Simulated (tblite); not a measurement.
# C2H4Se (SMILES C1C[Se]1) at IPEA1-xTB

Aim: the vertical singlet–triplet gap of C2H4Se at IPEA1-xTB, from 2 runs. 

The calculation is run with tblite 0.8.0.

14 further runs of the same task are left out: 14 set aside as unsound or not needed.

### Step 1. Starting point

C2H4Se: 7 atoms, total charge 0, spin state singlet. SMILES: `C1C[Se]1`. The shape comes from GFN2-xTB, which is rough for such elements, and wasn't checked as a minimum.

Bond lengths: C1–C2 1.473 Å, C1–Se3 1.952 Å, C2–Se3 1.950 Å, C1–H4 1.082 Å, C1–H5 1.082 Å, C2–H6 1.083 Å, C2–H7 1.082 Å. Some angles: C1–C2–Se3 67.9°, C2–C1–Se3 67.8°, C1–Se3–C2 44.4°, C1–C2–H6 118.5°, C1–C2–H7 118.5°, Se3–C2–H6 114.3°, Se3–C2–H7 114.5°, C2–C1–H4 118.6°, C2–C1–H5 118.6°, Se3–C1–H4 114.4°.

### Step 2. Energy and forces at IPEA1-xTB

geom.xyz

```xyz
7

C     -0.598770    -0.048160    -0.438580
C      0.620680     0.227400     0.340200
Se    -0.179920    -1.487080     0.811520
H     -0.496910    -0.318570    -1.481150
H     -1.500380     0.500880    -0.200260
H      0.575960     0.971620     1.125070
H      1.579340     0.153900    -0.156810
```

calc.py

```python
import json
import numpy as np
from tblite.interface import Calculator
from tblite.interface import symbols_to_numbers

symbols = list(map(str, np.loadtxt("geom.xyz", skiprows=2, usecols=0, dtype=str, ndmin=1)))
numbers = np.array(symbols_to_numbers(symbols))
positions = np.loadtxt("geom.xyz", skiprows=2, usecols=(1, 2, 3), ndmin=2) / 0.52917721

tb = Calculator("IPEA1-xTB", numbers, positions, charge=0, uhf=0)
tb.set("accuracy", 0.1)
tb.add("spin-polarization", 1.0)
res = tb.singlepoint()

print(f"Total energy: {res.get('energy') * 2625.4996:.8f} kJ/mol")
eps = np.atleast_2d(res.get("orbital-energies")) * 27.211386
occ = np.atleast_2d(res.get("orbital-occupations"))
filled = occ.sum(axis=0) if eps.shape[0] == 1 else occ[0]
homo = np.nonzero(filled > 0.5)[0].max()
print(f"HOMO {eps[0, homo]:.4f} eV")
if homo + 1 < eps.shape[1]:
    print(f"LUMO {eps[0, homo + 1]:.4f} eV, gap {eps[0, homo + 1] - eps[0, homo]:.4f} eV")
mu = res.get("dipole") * 2.541746
print(f"|mu|: {np.linalg.norm(mu):.4f} D, components " + " ".join(f"{c:.4f}" for c in mu))
q = res.get("charges")
g = res.get("gradient")
print("atom     charge      dE/dx        dE/dy        dE/dz   (Eh/bohr)")
for i, s in enumerate(symbols):
    print(f"{s:<2}{i + 1:<3} {q[i]:9.4f} {g[i, 0]:12.7f} {g[i, 1]:12.7f} {g[i, 2]:12.7f}")
print(f"gradient norm {np.linalg.norm(g):.6f} Eh/bohr")
out = {k: np.asarray(res.get(k)).tolist() for k in ("energy", "gradient", "charges", "dipole", "orbital-energies", "orbital-occupations")}
out.update(symbols=symbols, positions=(positions * 0.529177210903).tolist())
json.dump(out, open("results.json", "w"))
```

Command:

```bash
$ python calc.py
```

The log of the run:

```text
------------------------------------------------------------
  cycle        total energy    energy error   density error
------------------------------------------------------------
      1     -10.55162631636  -1.0693455E+01   3.0013832E-01
      2     -10.55344180304  -1.8154867E-03   1.8537125E-01
      3     -10.54791003197   5.5317711E-03   3.1975520E-02
      4     -10.55416062265  -6.2505907E-03   5.3876331E-03
      5     -10.55421543640  -5.4813754E-05   8.1621126E-04
      6     -10.55421761678  -2.1803764E-06   1.0553765E-04
      7     -10.55421764757  -3.0790112E-08   4.4264871E-05
      8     -10.55421764940  -1.8274235E-09   2.3157744E-06
      9     -10.55421764942  -1.8653523E-11   1.0047923E-07
------------------------------------------------------------

 total:                                   0.007 sec
Total energy: -27710.09421685 kJ/mol
HOMO -10.6405 eV
LUMO -5.9905 eV, gap 4.6500 eV
|mu|: 2.4334 D, components 0.2560 2.1242 -1.1590
atom     charge      dE/dx        dE/dy        dE/dz   (Eh/bohr)
C 1     -0.0206   -0.0096803   -0.0086521   -0.0024805
C 2     -0.0206    0.0079425   -0.0054565    0.0093518
Se3     -0.1243    0.0014520    0.0113915   -0.0059560
H 4      0.0414   -0.0002953   -0.0008295   -0.0029012
H 5      0.0414   -0.0030119    0.0012780    0.0003621
H 6      0.0413    0.0004055    0.0022315    0.0026923
H 7      0.0413    0.0031875    0.0000372   -0.0010685
gradient norm 0.023793 Eh/bohr
```

It took 0.29 s on 1 thread of Intel Xeon at 2.70GHz, shared host.

### Step 3. The triplet

input.xyz

```xyz
7

C     -0.598770    -0.048160    -0.438580
C      0.620680     0.227400     0.340200
Se    -0.179920    -1.487080     0.811520
H     -0.496910    -0.318570    -1.481150
H     -1.500380     0.500880    -0.200260
H      0.575960     0.971620     1.125070
H      1.579340     0.153900    -0.156810
```

calc.py

```python
import json
import numpy as np
from ase.io import read
from tblite.ase import TBLite
from ase.units import Hartree
from ase.units import Debye

mol = read("input.xyz")
start = mol.get_positions()

mol.calc = TBLite(
    method="IPEA1-xTB",
    multiplicity=3,
    accuracy=0.1,
    spin_polarization=1.0,
)
print(f"E: {mol.get_potential_energy() / Hartree:.6f} Eh")
print(f"Dipole: {np.linalg.norm(mol.get_dipole_moment()) / Debye:.4f} D")
print("Charges:", np.round(mol.get_charges(), 4))
print("Forces (eV/angstrom):")
for a, F in zip(mol, mol.get_forces()):
    print(f"{a.symbol:<2} {F[0]:11.6f} {F[1]:11.6f} {F[2]:11.6f}")
json.dump(dict(energy=mol.get_potential_energy(), forces=mol.get_forces().tolist(), dipole=mol.get_dipole_moment().tolist(), charges=mol.get_charges().tolist(),
               symbols=mol.get_chemical_symbols(), start=start.tolist(), final=mol.positions.tolist()), open("results.json", "w"))
```

Command:

```bash
$ python calc.py
```

The log of the run:

```text
------------------------------------------------------------
  cycle        total energy    energy error   density error
------------------------------------------------------------
      1     -10.37215261100  -1.0513981E+01   3.9848062E-01
      2     -10.38092116927  -8.7685583E-03   2.1315913E-01
      3     -10.35059629722   3.0324872E-02   1.1634269E-01
      4     -10.38892763664  -3.8331339E-02   6.9885808E-03
      5     -10.38892927774  -1.6411019E-06   2.7854943E-03
      6     -10.38895992901  -3.0651267E-05   1.4813857E-03
      7     -10.38896591075  -5.9817429E-06   4.7582223E-04
      8     -10.38896667898  -7.6823013E-07   3.2549984E-05
      9     -10.38896667999  -1.0126957E-09   7.5808591E-06
     10     -10.38896668014  -1.4619594E-10   1.9999937E-06
------------------------------------------------------------

 total:                                   0.007 sec
E: -10.388967 Eh
Dipole: 1.6656 D
Charges: [-0.0741 -0.0735  0.059   0.0221  0.022   0.0221  0.0222]
Forces (eV/angstrom):
C    -1.434540    0.397233   -1.357656
C     1.606960    1.095188    0.569984
Se   -0.308673   -2.606190    1.420769
H     0.007901    0.325868   -0.087136
H     0.108544    0.248860   -0.205918
H     0.062740    0.226332   -0.242127
H    -0.042933    0.312708   -0.097916
```

Run time: 0.96 s. Hardware: 1 thread of Intel Xeon at 2.70GHz, shared host.

### Step 4. Summary of results

At IPEA1-xTB:

| quantity | value |
| --- | --- |
| singlet: total energy | -10.55422 Eh |
| singlet: dipole moment | 2.43 D |
| singlet: HOMO energy | -10.64 eV |
| singlet: LUMO energy | -5.99 eV |
| singlet: HOMO–LUMO gap | 4.65 eV |
| singlet: largest force on an atom | 0.690 eV/Å |
| triplet: total energy | -10.38897 Eh |
| triplet: dipole moment | 1.67 D |
| triplet: largest force on an atom | 2.984 eV/Å |
| vertical energy of the triplet above the singlet | 4.497 eV |

At this shape the triplet lies 4.50 eV (104 kcal/mol) above the singlet. The largest force (singlet) is 0.69 eV/Å: the shape isn't a stationary point for this species at this level. Mulliken charges (triplet) run from -0.07 on C1 to +0.06 on Se3.
